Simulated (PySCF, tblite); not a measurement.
# C16H22O3S: electronic excitations, NMR shifts

What do calculations give for the electronic excitations, NMR shifts of C16H22O3S (`CC(C)(C(=O)c1ccccc1)S(=O)(=O)C1CCCCC1`)?

Computed with tblite 0.8.0 and PySCF 2.14.0 and routines of our own; the level stands in each step. Atoms count from 0.

## (1) The system as given

42 atoms, charge 0, multiplicity 1; geometry from: force field, distance geometry or constructed start.

## (2) Geometry optimisation with GFN2-xTB

Job settings and geometry (Å):

```
{"job": {"kind": "relax", "xc": "GFN2-xTB", "basis": "xTB"}, "charge": 0, "multiplicity": 1}
C     -0.000200     2.810400     0.184300
C      0.658500     1.504600     0.640800
C      1.820600     1.918100     1.583100
C      1.117900     0.733100    -0.590400
O      0.413400     0.621100    -1.585800
C      2.459300     0.110900    -0.655900
C      3.328100     0.549900    -1.666400
C      4.603800    -0.009100    -1.776600
C      5.004200    -1.016400    -0.896000
C      4.126100    -1.466700     0.096900
C      2.851600    -0.911200     0.212600
S     -0.510800     0.465200     1.585900
O     -1.373400     1.354200     2.355300
O      0.297900    -0.506300     2.308600
C     -1.570200    -0.490300     0.462400
C     -2.322100    -1.559000     1.293000
C     -3.262400    -2.393900     0.427800
C     -4.245600    -1.521500    -0.339200
C     -3.515000    -0.467600    -1.164300
C     -2.560300     0.370900    -0.312300
H     -0.352600     3.415100     1.037400
H      0.701500     3.426700    -0.386100
H     -0.864100     2.653200    -0.454200
H      2.563200     2.506100     1.044100
H      1.443900     2.533000     2.415000
H      2.323000     1.065600     2.035400
H      3.013600     1.320200    -2.365000
H      5.275600     0.327700    -2.558400
H      5.992900    -1.453400    -0.988900
H      4.441300    -2.258200     0.775600
H      2.190800    -1.295400     0.978600
H     -0.901700    -1.023100    -0.224700
H     -2.895600    -1.074100     2.084500
H     -1.604600    -2.230900     1.784400
H     -3.812700    -3.097300     1.057900
H     -2.676200    -2.992600    -0.283700
H     -4.866200    -2.140300    -0.996400
H     -4.919900    -1.018900     0.365800
H     -2.944900    -0.968500    -1.964100
H     -4.248700     0.189200    -1.655200
H     -2.041300     1.052400    -0.980400
H     -3.143000     0.983200     0.379400
```

Started as:

```bash
> OMP_NUM_THREADS=1 python large_run.py task.json out
```

One launch serves the whole session: the jobs run in the order shown.

Log:

```text
step      E/eV     max force
  0   -1657.70449    1.808
  1   -1657.82001    0.977
  2   -1657.87003    0.692
  3   -1657.89867    0.316
  4   -1657.91229    0.197
  5   -1657.92609    0.212
  6   -1657.93310    0.213
  7   -1657.94029    0.214
  8   -1657.94572    0.156
  9   -1657.95053    0.159
 10   -1657.95487    0.130
 11   -1657.95975    0.179
 12   -1657.96531    0.205
 13   -1657.97122    0.184
 14   -1657.97638    0.129
 15   -1657.97993    0.100
 16   -1657.98223    0.090
 17   -1657.98325    0.068
 18   -1657.98580    0.097
 19   -1657.98662    0.101
 20   -1657.98860    0.109
 21   -1657.99021    0.093
 22   -1657.99174    0.091
 23   -1657.99351    0.115
 24   -1657.99562    0.131
 25   -1657.99780    0.121
 26   -1657.99988    0.094
 27   -1658.00195    0.104
 28   -1658.00409    0.131
 29   -1658.00613    0.122
 30   -1658.00828    0.130
 31   -1658.01100    0.205
 32   -1658.01463    0.222
 33   -1658.01865    0.152
 34   -1658.02199    0.090
 35   -1658.02431    0.075
 36   -1658.02632    0.117
 37   -1658.02836    0.102
 38   -1658.02998    0.072
 39   -1658.03071    0.102
 40   -1658.03157    0.064
 41   -1658.03213    0.050
 42   -1658.03310    0.045
 43   -1658.03374    0.042
 44   -1658.03436    0.044
 45   -1658.03484    0.046
 46   -1658.03538    0.042
 47   -1658.03592    0.044
 48   -1658.03651    0.050
 49   -1658.03710    0.049
 50   -1658.03762    0.039
 51   -1658.03800    0.028
 52   -1658.03828    0.031
 53   -1658.03853    0.030
 54   -1658.03884    0.031
 55   -1658.03923    0.039
 56   -1658.03969    0.041
 57   -1658.04016    0.044
 58   -1658.04059    0.036
 59   -1658.04097    0.032
 60   -1658.04130    0.028
 61   -1658.04156    0.028
 62   -1658.04177    0.031
 63   -1658.04195    0.025
 64   -1658.04211    0.018
```

The steps of the relaxation:

```csv
step,energy from step 0 (eV),largest force (eV/Å)
0,0.0000,1.8080
1,-0.1155,0.9766
2,-0.1655,0.6920
3,-0.1942,0.3160
4,-0.2078,0.1973
5,-0.2216,0.2116
6,-0.2286,0.2133
7,-0.2358,0.2138
8,-0.2412,0.1556
12,-0.2608,0.2047
17,-0.2788,0.0675
22,-0.2872,0.0914
26,-0.2954,0.0941
31,-0.3065,0.2052
36,-0.3218,0.1167
41,-0.3276,0.0500
45,-0.3303,0.0461
50,-0.3331,0.0392
55,-0.3347,0.0387
60,-0.3368,0.0273
61,-0.3371,0.0285
62,-0.3373,0.0301
63,-0.3375,0.0248
64,-0.3376,0.0179
```

Distances of close pairs at the start and the end, largest changes first:

| bond | before (Å) | after (Å) | change (Å) |
| --- | --- | --- | --- |
| C1–S11 | 1.828 | 1.898 | +0.070 |
| C1–C2 | 1.552 | 1.518 | -0.034 |
| C14–C15 | 1.548 | 1.520 | -0.028 |
| S11–C14 | 1.816 | 1.843 | +0.027 |
| S11–O12 | 1.458 | 1.440 | -0.018 |
| C1–C3 | 1.524 | 1.507 | -0.017 |
| C0–H20 | 1.103 | 1.088 | -0.016 |
| C6–C7 | 1.397 | 1.383 | -0.015 |

The final coordinates are the input of the step that follows.

## (3) Electronic excitations: TDA PBE0/6-31G*

Job settings and geometry (Å):

```
{"job": {"kind": "uv", "basis": "6-31G*", "grid": 1, "kgrid": 0, "vcut": 1.5, "nstates": 6, "ntriplets": 2, "tda": true, "delta": ["ip_vertical"], "pop": true, "xc": "PBE0"}, "charge": 0, "multiplicity": 1}
C     -0.073099     2.831664     0.227928
C      0.721179     1.580435     0.565974
C      1.816477     1.878707     1.573671
C      1.149747     0.837578    -0.672773
O      0.428187     0.801561    -1.650495
C      2.480061     0.175802    -0.683947
C      3.368392     0.524647    -1.698299
C      4.616410    -0.066487    -1.764811
C      4.973375    -1.034542    -0.841009
C      4.075049    -1.414861     0.142959
C      2.833739    -0.809807     0.233513
S     -0.458449     0.399082     1.469364
O     -1.291112     1.216906     2.312474
O      0.373579    -0.570526     2.140060
C     -1.549884    -0.560296     0.336404
C     -2.260511    -1.541362     1.254653
C     -3.261862    -2.382970     0.467358
C     -4.268777    -1.480835    -0.238042
C     -3.550343    -0.498249    -1.156373
C     -2.532036     0.340710    -0.380266
H     -0.769310     3.045316     1.035679
H      0.602831     3.677903     0.112964
H     -0.625511     2.705275    -0.699516
H      2.626566     2.434487     1.102631
H      1.400532     2.474943     2.383289
H      2.216817     0.965566     2.002445
H      3.074982     1.271353    -2.421185
H      5.307398     0.224028    -2.542104
H      5.948172    -1.496842    -0.892412
H      4.341572    -2.187397     0.848543
H      2.132343    -1.113968     0.996131
H     -0.878793    -1.071035    -0.353314
H     -2.781127    -0.966555     2.024300
H     -1.524343    -2.175430     1.750654
H     -3.777409    -3.061977     1.147953
H     -2.729282    -2.986238    -0.270977
H     -4.966578    -2.086861    -0.818625
H     -4.842974    -0.927945     0.507748
H     -3.031387    -1.048247    -1.944201
H     -4.274415     0.164398    -1.632735
H     -2.002896     0.992059    -1.075542
H     -3.041483     0.955927     0.364563
```

With the program's defaults for keys left out, this is: TDA PBE0/6-31G*, vertical, gas phase, core orbitals frozen in the response, virtual orbitals cut by energy.

Log:

```text
start: PBE on a coarse grid of 33616 points
cycle   1  E = -1245.1648904254  dE =  3.309e+00  |g| = 1.636e+00  |ddm| = 6.535e+00
cycle   2  E = -1242.2671509319  dE =  2.898e+00  |g| = 4.104e+00  |ddm| = 6.194e+00
cycle   3  E = -1245.5964740783  dE = -3.329e+00  |g| = 7.262e-01  |ddm| = 5.251e+00
cycle   4  E = -1245.7167495289  dE = -1.203e-01  |g| = 2.880e-01  |ddm| = 1.147e+00
cycle   5  E = -1245.7287550548  dE = -1.201e-02  |g| = 1.811e-01  |ddm| = 4.107e-01
cycle   6  E = -1245.7357713634  dE = -7.016e-03  |g| = 4.660e-02  |ddm| = 2.121e-01
cycle   7  E = -1245.7362286903  dE = -4.573e-04  |g| = 1.310e-02  |ddm| = 5.979e-02
cycle   8  E = -1245.7362666140  dE = -3.792e-05  |g| = 5.500e-03  |ddm| = 1.920e-02
final grid: 143357 points
cycle   9  E = -1245.6209438016  dE = -8.931e-03  |g| = 9.852e-02  |ddm| = 6.566e-01
cycle  10  E = -1245.6158621743  dE =  5.082e-03  |g| = 1.877e-01  |ddm| = 2.788e-01
cycle  11  E = -1245.6230214415  dE = -7.159e-03  |g| = 1.930e-02  |ddm| = 1.840e-01
cycle  12  E = -1245.6230965863  dE = -7.514e-05  |g| = 6.150e-03  |ddm| = 2.149e-02
cycle  13  E = -1245.6231028336  dE = -6.247e-06  |g| = 2.195e-03  |ddm| = 8.083e-03
cycle  14  E = -1245.6231013439  dE =  1.490e-06  |g| = 6.036e-04  |ddm| = 2.766e-03
cycle  15  E = -1245.6231038733  dE = -2.529e-06  |g| = 1.841e-04  |ddm| = 8.108e-04
cycle  16  E = -1245.6231051992  dE = -1.326e-06  |g| = 5.550e-05  |ddm| = 2.708e-04
converged SCF energy = -1245.6231051992
Vertical ionisation energy (delta-SCF) = 8.7671 eV   <S^2> = 0.764

Static polarisability (au): isotropic 182.346, principal 145.369 172.435 229.233

Singlet excitations
state   eV       nm        f      main configurations
  1   3.9502    313.9   0.00306   H->L 0.54, H-2->L 0.21, H-3->L 0.15
  2   4.9070    252.7   0.03275   H-1->L 0.90
  3   4.9383    251.1   0.16087   H-2->L 0.67, H->L 0.26
  4   5.3837    230.3   0.01908   H-3->L 0.79, H->L 0.09
  5   5.7569    215.4   0.00570   H-4->L 0.94
  6   5.9559    208.2   0.00673   H->L+1 0.38, H-1->L+2 0.29, H-1->L+1 0.10

Triplet excitations (Tamm-Dancoff, eV): 3.3242 3.9419
```

Wall time 2.6 min (1 thread of Intel Xeon Platinum 8488C, shared host); peak memory 0.68 GiB.

Frontier orbitals and where they lie:

```csv
orbital,eV,atoms
HOMO−4,-8.29,"O13 43 %, O12 31 %, S11 6 %"
HOMO−3,-7.85,"O4 18 %, O13 12 %, C1 9 %"
HOMO−2,-7.47,"O4 13 %, C6 12 %, C9 12 %"
HOMO−1,-7.37,"C7 29 %, C10 29 %, C9 10 %"
HOMO,-7.25,"O4 31 %, C5 20 %, C8 17 %"
LUMO,-1.47,"C3 34 %, O4 24 %, C8 8 %"
LUMO+1,-0.09,"C9 28 %, C6 27 %, C7 20 %"
LUMO+2,0.16,"C5 23 %, C8 22 %, C7 11 %"
LUMO+3,1.21,"S11 28 %, C1 18 %, C14 16 %"
```

With each of the 6 states as a Gaussian band of 0.4 eV half-width at 1/e, the curve within the window shown has maxima at 250 nm (ε 8,100) L/(mol cm). Beyond the last state computed it falls off for lack of states. The curve at chosen wavelengths:

nm, ε (L/mol/cm) and a bar:
```
      198        211 #
      205        454 ##
      212        723 ###
      219       1156 ####
      225       1947 #######
      232       3656 ##############
      239       5932 ######################
      246       7703 #############################
      253       7948 ##############################
      260       6644 #########################
      266       4917 ###################
      273       2988 ###########
      280       1599 ######
      287        789 ###
      294        393 #
      301        227 #
      307        170 #
      314        142 
      321        124 
      328        105 
      335         84 
      342         64 
      348         48 
      355         33 
      362         22 
      369         14
```

Ground-state properties from the same run:

```csv
property,computed
dipole moment (D),2.44
polarisability (Å³),27.02
HOMO–LUMO gap (eV),5.77
−ε(HOMO) (eV),7.25
```

## (4) NMR shifts: GIAO KT3/pcSseg-1

The job, as its differences from that of step 3:

```diff
@@ -1,2 +1,2 @@
-{"job": {"kind": "uv", "basis": "6-31G*", "grid": 1, "kgrid": 0, "vcut": 1.5, "nstates": 6, "ntriplets": 2, "tda": true, "delta": ["ip_vertical"], "pop": true, "xc": "PBE0"}, "charge": 0, "multiplicity": 1}
+{"job": {"kind": "nmr", "xc": "KT3", "basis": "pcSseg-1", "pop": false}, "charge": 0, "multiplicity": 1}
 C     -0.073099     2.831664     0.227928
```

With the program's defaults for keys left out, this is: GIAO KT3/pcSseg-1 NMR shielding, non-relativistic, gas phase.

Log:

```text
start: PBE on a coarse grid of 33616 points
cycle   1  E = -1244.6596526409  dE =  3.283e+00  |g| = 1.678e+00  |ddm| = 6.425e+00
cycle   2  E = -1241.6621689656  dE =  2.997e+00  |g| = 4.227e+00  |ddm| = 6.707e+00
cycle   3  E = -1245.0800484645  dE = -3.418e+00  |g| = 7.425e-01  |ddm| = 5.928e+00
cycle   4  E = -1245.2013346274  dE = -1.213e-01  |g| = 3.058e-01  |ddm| = 1.175e+00
cycle   5  E = -1245.2154462440  dE = -1.411e-02  |g| = 1.842e-01  |ddm| = 4.350e-01
cycle   6  E = -1245.2223963325  dE = -6.950e-03  |g| = 5.110e-02  |ddm| = 2.128e-01
cycle   7  E = -1245.2229035139  dE = -5.072e-04  |g| = 1.565e-02  |ddm| = 6.373e-02
cycle   8  E = -1245.2229545048  dE = -5.099e-05  |g| = 6.071e-03  |ddm| = 2.178e-02
final grid: 302193 points
cycle   9  E = -1262.6799279886  dE = -4.557e-02  |g| = 2.436e-01  |ddm| = 8.612e-01
cycle  10  E = -1262.6300523401  dE =  4.988e-02  |g| = 5.484e-01  |ddm| = 7.856e-01
cycle  11  E = -1262.6868280720  dE = -5.678e-02  |g| = 1.058e-01  |ddm| = 6.531e-01
cycle  12  E = -1262.6886117614  dE = -1.784e-03  |g| = 4.721e-02  |ddm| = 1.565e-01
cycle  13  E = -1262.6891084727  dE = -4.967e-04  |g| = 1.143e-02  |ddm| = 6.087e-02
cycle  14  E = -1262.6891382848  dE = -2.981e-05  |g| = 2.100e-03  |ddm| = 1.553e-02
cycle  15  E = -1262.6891391212  dE = -8.364e-07  |g| = 1.090e-03  |ddm| = 3.616e-03
cycle  16  E = -1262.6891397745  dE = -6.533e-07  |g| = 4.663e-04  |ddm| = 1.491e-03
cycle  17  E = -1262.6891409361  dE = -1.162e-06  |g| = 1.217e-04  |ddm| = 5.926e-04
cycle  18  E = -1262.6891407951  dE =  1.410e-07  |g| = 4.294e-05  |ddm| = 1.683e-04
converged SCF energy = -1262.6891407951

GIAO shielding tensors (ppm)
atom      isotropic    diamagn.    paramagn.     s11        s22        s33       span
  0 C      158.497     250.378     -91.881    143.429    148.218    183.844     40.415
  1 C      103.444     265.502    -162.058     82.560     86.475    141.298     58.738
  2 C      161.423     248.913     -87.491    149.643    159.636    174.988     25.345
  3 C      -15.778     253.918    -269.696    -87.689    -52.343     92.698    180.388
  4 O     -293.483     411.013    -704.496   -854.903   -359.394    333.849   1188.752
  5 C       49.475     266.535    -217.060    -31.098     27.433    152.089    183.188
  6 C       63.853     244.488    -180.634    -33.318     53.694    171.184    204.501
  7 C       62.819     252.221    -189.402    -37.290     52.128    173.620    210.909
  8 C       60.779     251.531    -190.752    -39.915     48.261    173.992    213.907
  9 C       63.715     251.748    -188.033    -35.969     51.922    175.191    211.160
 10 C       63.147     254.850    -191.704    -25.838     33.648    181.630    207.468
 11 S      201.366    1060.278    -858.912     66.960    228.016    309.123    242.162
 12 O      142.957     403.448    -260.492     88.267    117.207    223.396    135.128
 13 O      127.128     406.935    -279.807     49.324    108.360    223.700    174.376
 14 C      113.345     259.725    -146.380     78.858    107.630    153.546     74.688
 15 C      155.899     250.242     -94.343    153.173    155.228    159.298      6.125
 16 C      153.025     248.668     -95.642    149.328    150.928    158.820      9.492
 17 C      153.899     250.016     -96.117    150.651    154.853    156.193      5.543
 18 C      154.205     248.229     -94.024    150.041    151.564    161.011     10.971
 19 C      153.314     252.268     -98.954    149.378    150.439    160.125     10.748
 20 H       29.497      34.568      -5.071     25.669     30.470     32.352      6.683
 21 H       30.603      32.103      -1.500     25.696     28.831     37.281     11.585
 22 H       29.260      35.113      -5.853     25.418     28.695     33.668      8.250
 23 H       30.846      31.799      -0.953     26.514     30.375     35.649      9.135
 24 H       30.294      31.355      -1.061     25.904     29.179     35.799      9.895
 25 H       29.271      33.562      -4.291     26.436     27.646     33.732      7.296
 26 H       24.578      34.380      -9.802     21.017     23.268     29.450      8.433
 27 H       24.358      27.791      -3.433     20.972     25.041     27.062      6.090
 28 H       24.344      27.119      -2.775     21.106     25.372     26.552      5.446
 29 H       24.356      31.681      -7.325     20.661     24.514     27.891      7.230
 30 H       22.967      37.968     -15.001     17.077     21.762     30.062     12.985
 31 H       28.536      41.585     -13.050     25.713     27.213     32.680      6.967
 32 H       29.967      34.006      -4.039     25.823     31.123     32.954      7.131
 33 H       29.267      34.160      -4.893     22.684     30.585     34.533     11.849
 34 H       29.705      26.891       2.814     24.476     27.718     36.922     12.446
 35 H       30.400      31.984      -1.584     26.624     28.951     35.626      9.001
 36 H       30.053      25.212       4.841     25.290     27.588     37.280     11.990
 37 H       30.475      28.930       1.545     27.433     28.066     35.927      8.494
 38 H       30.372      32.934      -2.561     26.140     29.467     35.509      9.369
 39 H       29.851      28.595       1.256     24.708     28.180     36.666     11.958
 40 H       28.894      37.252      -8.358     22.686     29.166     34.831     12.145
 41 H       30.139      36.093      -5.954     26.451     30.940     33.026      6.575
```

It took 57 s on 1 thread of Intel Xeon Platinum 8488C, shared host; peak memory 0.68 GiB.

The references, computed at this level on geometries of the same kind, shield at (ppm): 1H TMS 31.76, 13C TMS 184.7, 17O H2O 330.8. Their shielding less the atom's gives the shift. The references are single molecules in the gas phase, so shifts against H2O, NH3 or PH3 are not on the usual liquid scales. Atoms listed in one row are averaged.

```csv
atoms,environment,σ (ppm),δ (ppm)
C3,ketone carbonyl carbon,-15.8,200.5
C5,substituted aromatic carbon,49.5,135.2
C8,aromatic CH,60.8,123.9
"C7, C9",aromatic CH,63.3,121.5
"C6, C10",aromatic CH,63.5,121.2
C1,"fully substituted sp3 carbon bonded to S, α to a carbonyl",103.4,81.3
C14,sp3 CH bonded to S,113.3,71.4
"C16, C18",sp3 CH2 in a ring,153.6,31.1
C17,sp3 CH2 in a ring,153.9,30.8
"C15, C19",sp3 CH2 in a ring,154.6,30.1
"C0, C2",methyl carbon,160.0,24.8
"H26, H30",hydrogen on an aromatic CH,23.77,7.99
H28,hydrogen on an aromatic CH,24.34,7.42
"H27, H29",hydrogen on an aromatic CH,24.36,7.40
H31,hydrogen on an sp3 CH bonded to S,28.54,3.22
"H33, H40",hydrogen on an sp3 CH2 in a ring,29.08,2.68
"H34, H39",hydrogen on an sp3 CH2 in a ring,29.78,1.98
"H20, H21, H22, H23, H24, H25",hydrogen on a methyl carbon,29.96,1.80
H36,hydrogen on an sp3 CH2 in a ring,30.05,1.71
"H32, H41",hydrogen on an sp3 CH2 in a ring,30.05,1.71
"H35, H38",hydrogen on an sp3 CH2 in a ring,30.39,1.37
H37,hydrogen on an sp3 CH2 in a ring,30.48,1.28
O4,ketone oxygen,-293.5,624.3
"O12, O13",S=O oxygen,135.0,195.7
S11,sulfone sulfur,201,–
```

Ring of atoms C5, C6, C7, C8, C9, C10: NICS(0) -8.7, NICS(1) -10.7, NICS(1)zz -27.0 ppm.

Ring of atoms C14, C15, C16, C17, C18, C19: NICS(0) -2.8, NICS(1) -2.5, NICS(1)zz 3.6 ppm.

## (5) Results

| quantity | value |
| --- | --- |
| lowest singlet (PBE0/6-31G*) | 3.95 eV (314 nm), f = 0.003 |
| brightest single state of those computed | state 3, 4.94 eV, f = 0.161 |
| lowest triplet | 3.32 eV |
| 13C shifts against TMS (KT3/pcSseg-1, means over atoms taken as alike) | 200.5, 135.2, 123.9, 121.5, 121.2, 81.3, 71.4, 31.1, 30.8, 30.1, 24.8 ppm |
| 1H shifts against TMS (KT3/pcSseg-1, means over atoms taken as alike) | 7.99, 7.42, 7.40, 3.22, 2.68, 1.98, 1.80, 1.71, 1.71, 1.37, 1.28 ppm |
| 17O shifts against H2O (KT3/pcSseg-1, means over atoms taken as alike) | 624.3, 195.7 ppm |
| shieldings of S (KT3/pcSseg-1) | S11 201.4 ppm |

In words: The lowest singlet, at 3.95 eV, is HOMO→LUMO 0.54, HOMO−2→LUMO 0.21 and is weak; of the 6 states computed, the strongest absorption comes from state 3 at 4.94 eV. The lowest triplet lies 0.63 eV below the lowest singlet. The most deshielded carbon is C3 (ketone carbonyl carbon), at 200.5 ppm: low-lying n→π* states of the double bond to the heteroatom give a large paramagnetic term (-270 ppm). At KT3/pcSseg-1: The largest span, 1189 ppm, is at O4, where the paramagnetic term is -704 ppm. NICS(1)zz of -27 ppm above the planar ring from C5 marks a diatropic (aromatic) ring current.
